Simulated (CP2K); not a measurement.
# C3H9ClSn (trimethyltin chloride): a first try and a second

Aim: energy and gradient of C3H9ClSn (trimethyltin chloride) at PM6.

Program for the calculation: CP2K 2026.2.

3 further runs of the same task are left out: 3 set aside as unsound or not needed.

### 1 The molecule

C3H9ClSn: 14 atoms, total charge 0, spin state singlet. SMILES: `[CH3][Sn]([CH3])([CH3])[Cl]`. Geometry: a GFN2-xTB relaxation, a rough one for these elements and not checked as a minimum.

Bond lengths: C1–Sn2 2.205 Å, Sn2–C3 2.205 Å, Sn2–C4 2.204 Å, Sn2–Cl5 2.334 Å, C1–H6 1.084 Å, C1–H7 1.084 Å, C1–H8 1.084 Å, C3–H9 1.084 Å, C3–H10 1.084 Å, C3–H11 1.084 Å, C4–H12 1.083 Å, C4–H13 1.084 Å, C4–H14 1.084 Å. Some angles: C1–Sn2–C3 113.3°, C1–Sn2–C4 113.5°, C1–Sn2–Cl5 105.2°, C3–Sn2–C4 113.6°, C3–Sn2–Cl5 105.1°, C4–Sn2–Cl5 105.1°, Sn2–C1–H6 109.4°, Sn2–C1–H7 110.3°, Sn2–C1–H8 109.7°, Sn2–C3–H9 109.5°.

### 2 First attempt

run.inp

```
&GLOBAL
  PROJECT run
  RUN_TYPE SCF
  PRINT_LEVEL MEDIUM
&END GLOBAL

&FORCE_EVAL
  METHOD Quickstep
  &DFT
    CHARGE 0
    MULTIPLICITY 1
    &QS
      METHOD PM6
      EPS_DEFAULT 1.0E-10
      &SE
        &COULOMB
          CUTOFF [angstrom] 50
          RC_RANGE [angstrom] 0
        &END COULOMB
        &EXCHANGE
          CUTOFF [angstrom] 50
          RC_RANGE [angstrom] 0
        &END EXCHANGE
      &END SE
    &END QS
    &POISSON
      PERIODIC NONE
      POISSON_SOLVER ANALYTIC
    &END POISSON
    &SCF
      SCF_GUESS ATOMIC
      EPS_SCF 1.0E-07
      MAX_SCF 80
      ADDED_MOS 8
      &DIAGONALIZATION
        ALGORITHM STANDARD
      &END DIAGONALIZATION
      &MIXING
        METHOD DIRECT_P_MIXING
        ALPHA 0.4
      &END MIXING
    &END SCF
    # extra output
    &PRINT
      &MOMENTS
        PERIODIC F
        REFERENCE COM
        MAX_MOMENT 1
      &END MOMENTS
      &MO ON
        ENERGIES T
        OCCUPATION_NUMBERS T
        NDIGITS 6
        &EACH
          QS_SCF 0
        &END EACH
        ADD_LAST NUMERIC
      &END MO
      &HIRSHFELD OFF
      &END HIRSHFELD
    &END PRINT
  &END DFT
  &SUBSYS
    &CELL
      ABC [angstrom] 15.1 14.6 14.5
      PERIODIC NONE
    &END CELL
    &COORD
      UNIT bohr
      C     -3.6971736     1.6063995    -0.1700754
      Sn     0.2140493     0.2521084    -0.6480816
      C      2.8771647     1.9056754     2.0982763
      C      0.5065600    -3.8905304    -0.9688437
      Cl     1.5002536     1.8049719    -4.5703215
      H     -4.8673676     0.8548932    -1.6746564
      H     -4.4437288     0.9961691     1.6365217
      H     -3.7340043     3.6527839    -0.2592326
      H      4.7857881     1.3210697     1.6368430
      H      2.4203045     1.2821036     3.9945976
      H      2.7689968     3.9495843     2.0141079
      H     -0.0188217    -4.7752245     0.8011305
      H      2.4316429    -4.4082775    -1.4397823
      H     -0.7436639    -4.5517266    -2.4505024
    &END COORD
    &TOPOLOGY
      &CENTER_COORDINATES
      &END CENTER_COORDINATES
    &END TOPOLOGY
  &END SUBSYS
  &PRINT
    &FORCES ON
    &END FORCES
  &END PRINT
&END FORCE_EVAL
```

Started as:

```
OMP_NUM_THREADS=1 cp2k.psmp -i run.inp > run.out 2>&1
```

Standard output:

```text
*******************************************************************************
 *   ___                                                                       *
 *  /   \                                                                      *
 * [ABORT]                                                                     *
 *  \___/                    invalid value for enumeration:SCF                 *
 *    |                                                                        *
 *  O/|                                                                        *
 * /| |                                                                        *
 * / \                                     input/input_enumeration_types.F:215 *
 *******************************************************************************

 ===== Routine Calling Stack =====

            4 val_create_parsing
            3 section_vals_parse
            2 section_vals_parse
            1 read_input
```

It took 0.85 s on 1 thread of Intel Xeon 6975P-C (Granite Rapids), shared host; peak memory 0.16 GiB.

### 3 Reading the log

The input was rejected.

The telling line is `\___/                    invalid value for enumeration:SCF`. Cause: unknown run type.

### 4 Try two

calc.inp

```
&FORCE_EVAL
    METHOD QUICKSTEP
    &DFT
        CHARGE 0
        MULTIPLICITY 1
        &QS
            METHOD PM6
            EPS_DEFAULT 1.0E-10
            &SE
                &COULOMB
                    CUTOFF [angstrom] 50
                    RC_RANGE [angstrom] 0
                &END COULOMB
                &EXCHANGE
                    CUTOFF [angstrom] 50
                    RC_RANGE [angstrom] 0
                &END EXCHANGE
            &END SE
        &END QS
        &POISSON
            PERIODIC NONE
            POISSON_SOLVER ANALYTIC
        &END POISSON
        &SCF
            SCF_GUESS ATOMIC
            EPS_SCF 1.0E-07
            MAX_SCF 80
            ADDED_MOS 8
            &DIAGONALIZATION
                ALGORITHM STANDARD
            &END DIAGONALIZATION
            &MIXING
                METHOD DIRECT_P_MIXING
                ALPHA 0.4
            &END MIXING
        &END SCF
        &PRINT
            &MOMENTS
                PERIODIC F
                REFERENCE COM
                MAX_MOMENT 1
            &END MOMENTS
            &MO ON
                ENERGIES T
                OCCUPATION_NUMBERS T
                NDIGITS 6
                &EACH
                    QS_SCF 0
                &END EACH
                ADD_LAST NUMERIC
            &END MO
            &HIRSHFELD OFF
            &END HIRSHFELD
        &END PRINT
    &END DFT
    &SUBSYS
        &CELL
            ABC [angstrom] 15.1 14.6 14.5
            PERIODIC NONE
        &END CELL
        &COORD
            UNIT bohr
            C     -3.6971736     1.6063995    -0.1700754
            Sn     0.2140493     0.2521084    -0.6480816
            C      2.8771647     1.9056754     2.0982763
            C      0.5065600    -3.8905304    -0.9688437
            Cl     1.5002536     1.8049719    -4.5703215
            H     -4.8673676     0.8548932    -1.6746564
            H     -4.4437288     0.9961691     1.6365217
            H     -3.7340043     3.6527839    -0.2592326
            H      4.7857881     1.3210697     1.6368430
            H      2.4203045     1.2821036     3.9945976
            H      2.7689968     3.9495843     2.0141079
            H     -0.0188217    -4.7752245     0.8011305
            H      2.4316429    -4.4082775    -1.4397823
            H     -0.7436639    -4.5517266    -2.4505024
        &END COORD
        &TOPOLOGY
            &CENTER_COORDINATES
            &END CENTER_COORDINATES
        &END TOPOLOGY
    &END SUBSYS
    &PRINT
        &FORCES ON
        &END FORCES
    &END PRINT
&END FORCE_EVAL

&GLOBAL
    PROJECT_NAME calc
    RUN_TYPE ENERGY_FORCE
    PRINT_LEVEL MEDIUM
&END GLOBAL
```

Started as:

```
OMP_NUM_THREADS=1 cp2k.psmp -i calc.inp > calc.out 2>&1
```

Standard output:

```text
CP2K| version string:                                       CP2K version 2026.2
[...]
 GLOBAL| Method name                                                        CP2K
[...]
 GLOBAL| Run type                                                   ENERGY_FORCE
[...]
                             - Atoms:                                         14
[...]
                             - Spherical basis functions:                     34
[...]
 Number of electrons:                                                         32
[...]
     1 P_Mix/Diag. 0.40E+00    0.0     0.83204912       -22.4293539566 -2.24E+01
[...]
    20 DIIS/Diag.  0.45E-07    0.0     0.00000007       -30.1191778883 -4.26E-14
  *** SCF run converged in    20 steps ***
  Core-core repulsion energy [eV]:                           2094.38299102180463
  Core Hamiltonian energy [eV]:                             -1318.22264342307449
  Two-electron integral energy [eV]:                        -3191.48971712243201
  Electronic energy [eV]:                                   -2913.96750198429072
  Total energy [eV]:                                         -819.58451096248564
  Atomic reference energy [eV]:                               818.02984583998966
  Heat of formation [kcal/mol]:                               -35.85143226040615
[...]
 SE_DIPOLE| Moment [Debye]          1.05958223       1.29164760      -3.22860356
 SE_DIPOLE| Derivative [a.u.]       0.00000000       0.00000000       0.00000000
 ENERGY| Total FORCE_EVAL ( QS ) energy [hartree]            -30.119177888301948
 FORCES| Atomic forces [hartree/bohr]
 FORCES|   Atom     x               y               z               |f|
 FORCES|      1  1.74048052E-02 -6.87232963E-03 -1.07624636E-03   1.87433846E-02
 FORCES|      2 -6.91379294E-03 -7.79626991E-03  2.14713618E-02   2.38663305E-02
 FORCES|      3 -1.25500708E-02 -8.33564739E-03 -1.13917347E-02   1.88880628E-02
 FORCES|      4 -1.86972872E-03  1.85832575E-02  2.80130064E-03   1.88859903E-02
 FORCES|      5  2.51562238E-03  3.02704079E-03 -7.70962378E-03   8.65619032E-03
 FORCES|      6  8.93233116E-04  2.04160067E-04  3.03482177E-04   9.65219231E-04
 FORCES|      7  1.24935555E-03  2.36875898E-05 -1.04195298E-03   1.62699613E-03
 FORCES|      8  7.21176881E-04 -8.04088184E-04 -2.39637033E-04   1.10638140E-03
 FORCES|      9 -9.19231610E-04  1.05947720E-04 -3.95212119E-04   1.00618303E-03
 FORCES|     10 -3.86402993E-04 -1.62753222E-05 -1.60730520E-03   1.65317941E-03
 FORCES|     11 -2.94719412E-04 -8.17353657E-04 -5.69943931E-04   1.03911627E-03
 FORCES|     12  2.52211632E-04  1.19713129E-03 -6.91076389E-04   1.40510519E-03
 FORCES|     13 -5.66544515E-04  7.50609226E-04 -4.46972395E-05   9.41480080E-04
[...]
```

Wall time 1 s (1 thread of Intel Xeon 6975P-C (Granite Rapids), shared host); peak memory 0.19 GiB.

### 5 Outcome

Level: PM6.

```
                                 quantity           value
                             total energy    -30.11918 Eh
                            dipole moment          3.64 D
                              HOMO energy       -10.40 eV
                              LUMO energy        -0.19 eV
                            HOMO–LUMO gap        10.21 eV
heat of formation at this unrelaxed shape  -35.9 kcal/mol
                 largest force on an atom      1.227 eV/Å
```

The largest force is 1.23 eV/Å: the shape isn't a stationary point for this species at this level.
